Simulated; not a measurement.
# BaGe3Rh: the cost of one run

Method: DFT PBE, scalar-relativistic, plane waves, PAW.

### Step 1. The system as given

The structure is tetragonal, space group I4mm (No. 107). Conventional cell: a = 4.551 Å, b = 4.551 Å, c = 10.301 Å, α = 90.00°, β = 90.00°, γ = 90.00°. Around Ba (site symmetry 4mm) lie 12 Ge at 3.36 to 3.45 Å and 5 Rh at 3.57 to 3.60 Å. Around Ge (site symmetry 4mm) lie 1 Rh at 2.51 Å and 4 Ge at 2.78 Å. Around Ge (site symmetry 2mm) lie 2 Rh at 2.50 Å and 2 Ge at 2.78 Å. Rh (site symmetry 4mm) has 5 Ge at 2.50 to 2.51 Å as nearest neighbours.

Coordinates:

```cif
data_structure
_symmetry_space_group_name_H-M 'I4mm'
_symmetry_Int_Tables_number 107
_cell_length_a 4.5506
_cell_length_b 4.5506
_cell_length_c 10.3015
_cell_angle_alpha 90.000
_cell_angle_beta 90.000
_cell_angle_gamma 90.000
_cell_volume 213.32
loop_
_atom_site_label
_atom_site_type_symbol
_atom_site_symmetry_multiplicity
_atom_site_Wyckoff_symbol
_atom_site_fract_x
_atom_site_fract_y
_atom_site_fract_z
_atom_site_occupancy
Ba1 Ba 2 a 0.50000 0.50000 0.09118 1
Ge1 Ge 2 a 0.50000 0.50000 0.49824 1
Ge2 Ge 4 b 0.50000 0.00000 0.34306 1
Rh1 Rh 2 a 0.00000 0.00000 0.24177 1
```

Source of the structure: the Materials Project (structure only).

(A quick probe on a coarse mesh, which set the mesh and smearing, is not shown.)

### Step 3. Full relaxation

Contents of input.yaml:

```yaml
crystal:
  lattice:
    - [-2.27529147, 2.27529147, 5.1507292]
    - [2.27529147, -2.27529147, 5.1507292]
    - [2.27529147, 2.27529147, -5.1507292]
  atoms:
    - { symbol: Ba, position: [0.59117671, 0.59117671, 0.0] }
    - { symbol: Ge, position: [0.99823537, 0.99823537, 0.0] }
    - { symbol: Ge, position: [0.34305625, 0.84305625, 0.5] }
    - { symbol: Ge, position: [0.84305625, 0.34305625, 0.5] }
    - { symbol: Rh, position: [0.24177442, 0.24177442, 0.0] }
basis:
  ecutwfc: 420
kpoints:
  mp_grid: { grid: [12, 12, 12] }
hamiltonian:
  xc: pbe
scf:
  occupations: { method: gaussian, width: 0.1 }
output:
  forces: true
  stress: true
  eigenvalues: true
relax:
  adjacent_minimum: "off"
  f_tol: 0.005
  max_steps: 80
  cell: { stress_tol: 0.05 }
```

Started as:

```
$ dft run input.yaml --threads 1 --pin off --max-ram 2560MiB --backend cpu --events-out ev --progress --plain --runs-dir out
```

What time and memory should one allow on 1 thread of an x86-64 CPU, shared host?

About 7 min, with a peak of 0.87 GiB.
